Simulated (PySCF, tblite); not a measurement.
# C₃H₁₃FSeSi₃: geometry, infrared bands and NMR shifts

What infrared bands and NMR shifts should C₃H₁₃FSeSi₃ (`CC[SiH2][C@H](F)[SiH2][Se][SiH3]`) show?

Computed with tblite 0.8.0 and PySCF 2.14.0, with density-fitted response routines of our own, on a single molecule in the gas phase. Atoms count from 0, in the outputs and in this text.

**1. The starting structure**

21 atoms, charge 0, multiplicity 1; geometry from: force field or distance geometry start.

Bonds of the start (Å): C0–C1 1.50, C1–Si2 1.88, Si2–C3 1.85, C3–F4 1.40, C3–Si5 1.85, Si5–Se6 2.29, Se6–Si7 2.28, C0–H8 1.10, C0–H9 1.11, C0–H10 1.12, C1–H11 1.10, C1–H12 1.13, Si2–H13 1.48, Si2–H14 1.48, C3–H15 1.11, Si5–H16 1.47, Si5–H17 1.46, Si7–H18 1.48, Si7–H19 1.47, Si7–H20 1.46.

**2. Optimising the geometry with GFN2-xTB**

What the job is given:

```
{"job": {"kind": "relax", "xc": "GFN2-xTB", "basis": "xTB"}, "charge": 0, "multiplicity": 1}
C     -3.787400     0.527500     0.263300
C     -2.958300    -0.696300     0.000800
Si    -1.373100    -0.090800    -0.807500
C      0.046700    -1.103900    -0.187100
F     -0.354500    -1.913800     0.887700
Si     1.333600     0.082200     0.422600
Se     3.345100    -0.709500    -0.346800
Si     5.094500     0.603900     0.308300
H     -3.230400     1.184900     0.952700
H     -3.967900     0.999700    -0.724000
H     -4.752500     0.176400     0.706900
H     -3.495900    -1.406700    -0.644600
H     -2.727600    -1.139500     1.016500
H     -1.469500    -0.168400    -2.285500
H     -1.150200     1.322600    -0.426100
H      0.444800    -1.772500    -0.975700
H      1.344200     0.174500     1.894000
H      1.148900     1.431500    -0.095200
H      6.240800    -0.307500     0.497600
H      4.845400     1.259000     1.595700
H      5.414200     1.563600    -0.744500
```

Launch:

```console
$ OMP_NUM_THREADS=1 python probes_run.py task.json out
```

The driver reads the jobs from task.json and runs them one after another.

Output:

```text
step      E/eV     max force
  0    -711.96957    1.859
  1    -712.12323    0.913
  2    -712.18839    0.514
  3    -712.23007    0.472
  4    -712.26388    0.395
  5    -712.29057    0.370
  6    -712.30935    0.302
  7    -712.32098    0.248
  8    -712.33108    0.250
  9    -712.34284    0.223
 10    -712.35520    0.268
 11    -712.36591    0.226
 12    -712.37459    0.223
 13    -712.38283    0.247
 14    -712.39175    0.212
 15    -712.39989    0.184
 16    -712.40639    0.166
 17    -712.41208    0.191
 18    -712.41719    0.171
 19    -712.42131    0.137
 20    -712.42440    0.135
 21    -712.42707    0.125
 22    -712.42990    0.121
 23    -712.43277    0.114
 24    -712.43509    0.091
 25    -712.43672    0.097
 26    -712.43795    0.096
 27    -712.43901    0.080
 28    -712.43991    0.074
 29    -712.44059    0.065
 30    -712.44118    0.057
 31    -712.44173    0.058
 32    -712.44220    0.052
 33    -712.44259    0.049
 34    -712.44298    0.063
 35    -712.44351    0.071
 36    -712.44417    0.080
 37    -712.44480    0.056
 38    -712.44523    0.039
 39    -712.44555    0.043
 40    -712.44593    0.062
 41    -712.44643    0.064
 42    -712.44702    0.055
 43    -712.44763    0.060
 44    -712.44825    0.075
 45    -712.44891    0.096
 46    -712.44951    0.081
 47    -712.44992    0.040
 48    -712.45019    0.048
 49    -712.45048    0.051
 50    -712.45091    0.070
 51    -712.45141    0.067
 52    -712.45180    0.038
 53    -712.45205    0.037
 54    -712.45228    0.034
 55    -712.45264    0.053
 56    -712.45319    0.056
 57    -712.45384    0.061
 58    -712.45442    0.060
 59    -712.45491    0.051
 60    -712.45544    0.070
 61    -712.45606    0.064
 62    -712.45667    0.059
 63    -712.45719    0.058
 64    -712.45771    0.058
 65    -712.45843    0.071
 66    -712.45949    0.080
 67    -712.46074    0.095
 68    -712.46186    0.086
 69    -712.46286    0.064
 70    -712.46385    0.070
 71    -712.46495    0.083
 72    -712.46616    0.146
 73    -712.46781    0.098
 74    -712.46998    0.066
 75    -712.47126    0.066
 76    -712.47212    0.063
 77    -712.47305    0.059
 78    -712.47413    0.081
 79    -712.47511    0.093
 80    -712.47635    0.091
 81    -712.47746    0.083
 82    -712.47890    0.067
 83    -712.48003    0.093
 84    -712.48195    0.114
 85    -712.48377    0.108
 86    -712.48554    0.080
 87    -712.48676    0.140
 88    -712.48849    0.123
 89    -712.49021    0.091
 90    -712.49236    0.068
 91    -712.49314    0.061
 92    -712.49420    0.071
 93    -712.49512    0.078
 94    -712.49643    0.071
 95    -712.49761    0.068
 96    -712.49854    0.063
 97    -712.49936    0.062
 98    -712.50025    0.095
 99    -712.50158    0.091
100    -712.50349    0.087
101    -712.50524    0.072
102    -712.50617    0.072
103    -712.50725    0.077
104    -712.50893    0.108
105    -712.51045    0.095
106    -712.51257    0.100
107    -712.51445    0.097
108    -712.51605    0.080
109    -712.51728    0.075
110    -712.51848    0.066
111    -712.51954    0.061
112    -712.52083    0.061
113    -712.52219    0.072
114    -712.52376    0.087
115    -712.52529    0.095
116    -712.52708    0.080
117    -712.52825    0.064
118    -712.52901    0.060
119    -712.52961    0.053
120    -712.53052    0.061
121    -712.53118    0.065
122    -712.53207    0.069
123    -712.53285    0.069
124    -712.53365    0.067
125    -712.53429    0.058
126    -712.53483    0.064
127    -712.53537    0.051
128    -712.53597    0.044
129    -712.53653    0.050
130    -712.53699    0.049
131    -712.53746    0.056
132    -712.53817    0.055
133    -712.53942    0.071
134    -712.54139    0.105
135    -712.54377    0.118
136    -712.54602    0.127
137    -712.54806    0.128
138    -712.55012    0.104
139    -712.55244    0.177
140    -712.55586    0.146
141    -712.56125    0.207
142    -712.56620    0.188
143    -712.56882    0.231
144    -712.57370    0.151
145    -712.57699    0.113
146    -712.58080    0.137
147    -712.58460    0.150
148    -712.58852    0.115
149    -712.59167    0.124
150    -712.59370    0.128
151    -712.59460    0.157
152    -712.59716    0.107
153    -712.59854    0.074
154    -712.60066    0.096
155    -712.60322    0.113
156    -712.60556    0.087
157    -712.60763    0.069
158    -712.60884    0.080
159    -712.60987    0.085
160    -712.61102    0.072
161    -712.61270    0.070
162    -712.61344    0.077
163    -712.61446    0.074
164    -712.61580    0.077
165    -712.61681    0.090
166    -712.61820    0.087
167    -712.61969    0.083
168    -712.62112    0.077
169    -712.62255    0.075
170    -712.62390    0.087
171    -712.62533    0.075
172    -712.62654    0.056
173    -712.62748    0.078
174    -712.62831    0.068
175    -712.62929    0.072
176    -712.63038    0.079
177    -712.63141    0.072
178    -712.63213    0.059
179    -712.63252    0.043
180    -712.63284    0.047
181    -712.63321    0.044
182    -712.63358    0.038
183    -712.63387    0.034
184    -712.63409    0.025
185    -712.63423    0.021
186    -712.63432    0.018
187    -712.63439    0.018
188    -712.63447    0.016
189    -712.63455    0.020
190    -712.63463    0.018
191    -712.63470    0.020
192    -712.63476    0.023
193    -712.63480    0.020
194    -712.63486    0.016
195    -712.63492    0.022
196    -712.63498    0.022
197    -712.63504    0.017
198    -712.63509    0.016
199    -712.63515    0.018
200    -712.63522    0.023
201    -712.63533    0.031
202    -712.63551    0.033
203    -712.63574    0.040
204    -712.63602    0.039
205    -712.63628    0.039
206    -712.63653    0.039
207    -712.63680    0.039
208    -712.63712    0.037
209    -712.63745    0.038
210    -712.63772    0.034
211    -712.63787    0.025
212    -712.63798    0.030
213    -712.63809    0.024
214    -712.63834    0.023
215    -712.63847    0.023
216    -712.63863    0.027
217    -712.63873    0.024
218    -712.63885    0.022
219    -712.63900    0.027
220    -712.63918    0.024
221    -712.63935    0.026
222    -712.63950    0.029
223    -712.63959    0.034
224    -712.63969    0.028
225    -712.63977    0.018
226    -712.63984    0.014
227    -712.63991    0.015
228    -712.63997    0.015
229    -712.64003    0.015
230    -712.64008    0.017
231    -712.64012    0.015
232    -712.64015    0.013
233    -712.64018    0.011
234    -712.64023    0.016
235    -712.64030    0.024
236    -712.64039    0.034
237    -712.64049    0.036
238    -712.64060    0.027
239    -712.64071    0.021
240    -712.64083    0.022
241    -712.64092    0.027
242    -712.64100    0.020
243    -712.64107    0.018
244    -712.64114    0.021
245    -712.64125    0.028
246    -712.64140    0.029
247    -712.64157    0.028
248    -712.64174    0.033
249    -712.64187    0.022
250    -712.64203    0.028
251    -712.64217    0.024
252    -712.64234    0.025
253    -712.64254    0.024
254    -712.64277    0.036
255    -712.64297    0.030
256    -712.64320    0.030
257    -712.64347    0.034
258    -712.64379    0.049
259    -712.64409    0.053
260    -712.64431    0.040
261    -712.64441    0.032
262    -712.64453    0.019
263    -712.64458    0.013
264    -712.64464    0.013
265    -712.64469    0.017
266    -712.64477    0.022
267    -712.64483    0.023
268    -712.64490    0.019
269    -712.64495    0.016
270    -712.64501    0.019
271    -712.64507    0.015
272    -712.64510    0.011
273    -712.64512    0.009
```

The steps of the relaxation: (not every step is listed)

```tsv
step	energy from step 0 (eV)	largest force (eV/Å)
0	0.0000	1.8587
1	-0.1537	0.9132
2	-0.2188	0.5141
3	-0.2605	0.4719
4	-0.2943	0.3948
5	-0.3210	0.3697
6	-0.3398	0.3023
7	-0.3514	0.2478
8	-0.3615	0.2498
34	-0.4734	0.0631
60	-0.4859	0.0703
86	-0.5160	0.0800
112	-0.5513	0.0613
138	-0.5806	0.1041
164	-0.6462	0.0772
190	-0.6651	0.0177
216	-0.6691	0.0266
242	-0.6714	0.0202
268	-0.6753	0.0191
269	-0.6754	0.0163
270	-0.6754	0.0191
271	-0.6755	0.0149
272	-0.6755	0.0110
273	-0.6756	0.0092
```

Close pairs (by a distance rule), those that changed most:

```tsv
bond	before (Å)	after (Å)	change (Å)
Si2–C3	1.851	1.926	+0.074
C3–Si5	1.853	1.903	+0.050
C1–H12	1.132	1.092	-0.040
C0–H10	1.119	1.089	-0.030
C0–C1	1.501	1.524	+0.023
Si7–H18	1.477	1.455	-0.022
C0–H9	1.109	1.088	-0.022
C1–Si2	1.880	1.899	+0.020
```

The final coordinates are the input of the step that follows.

**3. Harmonic vibrations with GFN2-xTB**

What the job is given:

```
{"job": {"kind": "ir", "xc": "GFN2-xTB", "basis": "xTB"}, "charge": 0, "multiplicity": 1}
C     -3.966046     0.120288    -0.843545
C     -2.904817    -0.545635     0.024609
Si    -1.190008     0.243313    -0.185979
C     -0.003794    -0.606375     1.070591
F     -0.560567    -0.472171     2.348440
Si     1.772629     0.070951     1.160150
Se     2.681596    -0.393612    -0.878962
Si     4.814130     0.368097    -0.569403
H     -4.060437     1.173732    -0.591571
H     -3.701573     0.048366    -1.895973
H     -4.936892    -0.351935    -0.701683
H     -2.859757    -1.608348    -0.224199
H     -3.211643    -0.486277     1.070835
H     -0.647969     0.033510    -1.529658
H     -1.225877     1.669803     0.159850
H      0.025677    -1.685782     0.886828
H      2.555493    -0.601653     2.196099
H      1.785828     1.517448     1.365865
H      5.437648     0.236558    -1.877382
H      5.454621    -0.466899     0.442006
H      4.732839     1.753565    -0.117984
```

Output:

```text
mode    cm-1     km/mol
  1      15.6      2.58
  2      32.6      0.23
  3      36.3      2.39
  4      59.8      0.54
  5      61.3      0.50
  6      63.7      2.08
  7      83.4      0.45
  8      95.7      1.68
  9     189.5      0.44
 10     223.5      0.37
 11     232.5      4.72
 12     251.1      2.78
 13     297.5      8.48
 14     356.4     53.47
 15     393.4     16.34
 16     440.5     18.46
 17     464.2     45.84
 18     508.9     11.48
 19     526.5     47.55
 20     530.3     42.38
 21     569.3     10.68
 22     650.5    214.49
 23     668.9    452.37
 24     704.8     76.05
 25     720.9    330.95
 26     735.7     44.80
 27     742.7    487.09
 28     745.7    196.13
 29     759.3    117.02
 30     763.2    113.44
 31     779.2    451.23
 32     827.4    117.12
 33     978.7      2.13
 34     982.9     39.40
 35    1021.5     12.94
 36    1066.8     73.28
 37    1079.4      5.12
 38    1236.7      1.94
 39    1247.2      8.05
 40    1289.2      5.54
 41    1419.8      0.59
 42    1471.1      1.86
 43    1511.5      1.94
 44    1512.3      3.48
 45    2228.0    184.10
 46    2259.1    209.60
 47    2266.9    197.43
 48    2274.2    137.19
 49    2290.1    386.49
 50    2292.5    264.54
 51    2334.7    208.69
 52    2902.8     30.04
 53    2961.0     31.90
 54    2976.7     20.73
 55    3015.7     50.51
 56    3032.1     46.46
 57    3039.6     26.96
```

Which atoms move in the most intense modes:

```tsv
cm⁻¹	km/mol	atoms
650	214.5	C3 33 %, H17 28 %, H13 13 %
669	452.4	H16 35 %, H17 21 %, Si5 19 %, C3 10 %
721	330.9	Si2 27 %, H14 18 %, C1 16 %, H13 14 %
743	487.1	H18 38 %, H20 36 %, H19 12 %
779	451.2	H17 28 %, H16 27 %, H19 20 %, H20 19 %
2259	209.6	H16 79 %
2290	386.5	H19 80 %, H20 12 %
2292	264.5	H20 76 %, H19 14 %
```

**4. NMR shieldings: PBE0/pcSseg-1**

Same as in step 3 but for these lines:

```diff
@@ -1,2 +1,2 @@
-{"job": {"kind": "ir", "xc": "GFN2-xTB", "basis": "xTB"}, "charge": 0, "multiplicity": 1}
+{"job": {"kind": "nmr", "xc": "PBE0", "basis": "pcSseg-1"}, "charge": 0, "multiplicity": 1}
 C     -3.966046     0.120288    -0.843545
```

Method: GIAO PBE0/pcSseg-1 NMR shielding, non-relativistic, gas phase.

Output:

```text
coarse grid: 79544 points
cycle   1  E = -3490.7749497276  dE = -6.646e-01  |g| = 8.279e-01  |ddm| = 4.145e+00
cycle   2  E = -3490.7458604613  dE =  2.909e-02  |g| = 7.741e-01  |ddm| = 9.641e-01
cycle   3  E = -3490.8365671264  dE = -9.071e-02  |g| = 2.201e-01  |ddm| = 6.535e-01
cycle   4  E = -3490.8439088798  dE = -7.342e-03  |g| = 4.340e-02  |ddm| = 1.443e-01
cycle   5  E = -3490.8442210131  dE = -3.121e-04  |g| = 1.354e-02  |ddm| = 4.262e-02
cycle   6  E = -3490.8442647658  dE = -4.375e-05  |g| = 1.927e-03  |ddm| = 1.269e-02
cycle   7  E = -3490.8442653035  dE = -5.377e-07  |g| = 5.757e-04  |ddm| = 2.012e-03
final grid: 163920 points
cycle   8  E = -3490.8443237741  dE = -4.036e-08  |g| = 6.483e-04  |ddm| = 1.900e-03
cycle   9  E = -3490.8443237436  dE =  3.045e-08  |g| = 7.437e-04  |ddm| = 1.141e-03
cycle  10  E = -3490.8443238744  dE = -1.308e-07  |g| = 4.289e-05  |ddm| = 5.973e-04
cycle  11  E = -3490.8443238749  dE = -4.775e-10  |g| = 9.131e-06  |ddm| = 5.122e-05
converged SCF energy = -3490.8443238749

GIAO shielding tensors (ppm)
atom      isotropic    diamagn.    paramagn.     s11        s22        s33       span
  0 C      175.958     243.832     -67.873    168.823    170.418    188.634     19.811
  1 C      181.437     254.806     -73.369    171.492    181.023    191.795     20.303
  2 Si     386.603     883.283    -496.680    343.741    383.301    432.767     89.026
  3 C      103.928     256.401    -152.474     47.948     76.187    187.648    139.699
  4 F      470.883     475.292      -4.409    440.341    458.928    513.379     73.037
  5 Si     383.857     881.098    -497.241    354.644    377.474    419.452     64.808
  6 Se    2458.344    3007.179    -548.835   2309.553   2484.903   2580.575    271.023
  7 Si     410.832     879.312    -468.480    374.509    401.714    456.272     81.764
  8 H       30.700      28.128       2.573     25.894     29.212     36.995     11.101
  9 H       30.707      28.552       2.155     25.882     29.359     36.878     10.996
 10 H       30.150      25.319       4.831     24.781     27.449     38.220     13.439
 11 H       30.857      33.009      -2.152     25.487     30.219     36.867     11.380
 12 H       30.363      32.342      -1.978     24.607     30.529     35.954     11.347
 13 H       27.392      32.633      -5.241     22.231     28.693     31.251      9.020
 14 H       27.503      32.212      -4.709     23.536     27.625     31.347      7.810
 15 H       26.387      33.614      -7.227     24.308     24.896     29.956      5.648
 16 H       26.500      29.927      -3.427     21.934     25.128     32.439     10.504
 17 H       26.715      30.820      -4.106     22.949     25.150     32.045      9.097
 18 H       27.039      28.082      -1.043     22.595     24.509     34.011     11.416
 19 H       26.977      27.538      -0.561     22.295     24.778     33.858     11.563
 20 H       27.005      27.994      -0.989     22.316     25.105     33.592     11.276
```

Run time: 84 s. Hardware: 1 thread of Intel Xeon at 2.70GHz, shared host; peak memory 1.2 GiB.

The references, computed at this level on geometries of the same kind, shield at (ppm): 1H TMS 31.72, 13C TMS 186.9, 29Si TMS 349.2, 19F CFCl3 170.9, 77Se Me2Se 1758. Their shielding less the atom's gives the shift. The references are single molecules in the gas phase, so shifts against H2O, NH3, PH3, H3PO4 or CFCl3 are not on the usual liquid scales and can be off by tens of ppm. Atoms listed in one row are averaged.

```tsv
atoms	environment	σ (ppm)	δ (ppm)
C3	sp3 CH bonded to F and 2 Si	103.9	83.0
C0	methyl carbon	176.0	11.0
C1	sp3 CH2 bonded to Si	181.4	5.5
H15	hydrogen on an sp3 CH bonded to F and 2 Si	26.39	5.33
H16	hydrogen on a silicon bonded to C, Se	26.50	5.22
H17	hydrogen on a silicon bonded to C, Se	26.71	5.00
H18, H19, H20	hydrogen on a silicon bonded to Se	27.01	4.71
H13	hydrogen on a silicon bonded to 2 C	27.39	4.33
H14	hydrogen on a silicon bonded to 2 C	27.50	4.21
H12	hydrogen on an sp3 CH2 bonded to Si	30.36	1.35
H8, H9, H10	hydrogen on a methyl carbon	30.52	1.20
H11	hydrogen on an sp3 CH2 bonded to Si	30.86	0.86
Si5	silicon bonded to C, Se, 2 H	383.9	-34.7
Si2	silicon bonded to 2 C, 2 H	386.6	-37.4
Si7	silicon bonded to Se, 3 H	410.8	-61.7
F4	fluorine on an sp3 carbon	470.9	-299.9
Se6	selenium bonded to 2 Si	2458	-700
```

The run also stored atomic charges by several schemes (e):

```tsv
atoms	Mulliken	IAO	Hirshfeld	ESP fit
C0	-0.29	-0.41	-0.12	-0.26
C1	-0.57	-0.53	-0.15	0.16
Si2	0.66	0.74	0.33	0.22
C3	-0.37	-0.35	-0.11	0.01
F4	-0.34	-0.32	-0.12	-0.22
Si5	0.65	0.64	0.29	0.19
Se6	-0.64	-0.36	-0.14	-0.33
Si7	0.51	0.50	0.28	0.31
```

Mayer bond orders: C0–C1 1.05, C1–Si2 0.93, Si2–C3 0.84, C3–F4 0.79, C3–Si5 0.91, Si5–Se6 0.92, Se6–Si7 0.93.

**5. What came out**

```
                                                              quantity                                                     value
                             strongest single infrared mode (GFN2-xTB)                                      743 cm⁻¹, 487 km/mol
                                          zero-point energy (GFN2-xTB)                                             88.9 kcal/mol
                                13C shifts against TMS (PBE0/pcSseg-1)                                       83.0, 11.0, 5.5 ppm
1H shifts against TMS (PBE0/pcSseg-1, means over atoms taken as alike)  5.33, 5.22, 5.00, 4.71, 4.33, 4.21, 1.35, 1.20, 0.86 ppm
                               29Si shifts against TMS (PBE0/pcSseg-1)                                   -34.7, -37.4, -61.7 ppm
                              19F shifts against CFCl3 (PBE0/pcSseg-1)                                                -299.9 ppm
                             77Se shifts against Me2Se (PBE0/pcSseg-1)                                                  -700 ppm
```

What this shows: Relaxing lowered the energy by 0.676 eV in 273 steps; the close pair that moved most is Si2–C3, from 1.851 to 1.926 Å. No mode is imaginary among the 57: a minimum at this level. GFN2-xTB is a fitted tight-binding method: band positions and strengths are rough. Its intensities can rank the bands wrongly. The most deshielded carbon is C3 (sp3 CH bonded to F and 2 Si), at 83.0 ppm: pulled downfield by the heteroatom. The most deshielded hydrogen is H15 (hydrogen on an sp3 CH bonded to F and 2 Si), at 5.33 ppm: its carbon carries F, hence the downfield position. At PBE0/pcSseg-1: The largest span, 271 ppm, is at Se6, where the paramagnetic term is -549 ppm. Spin-orbit coupling is left out, which matters for shieldings and couplings at and beside the heavy atoms.
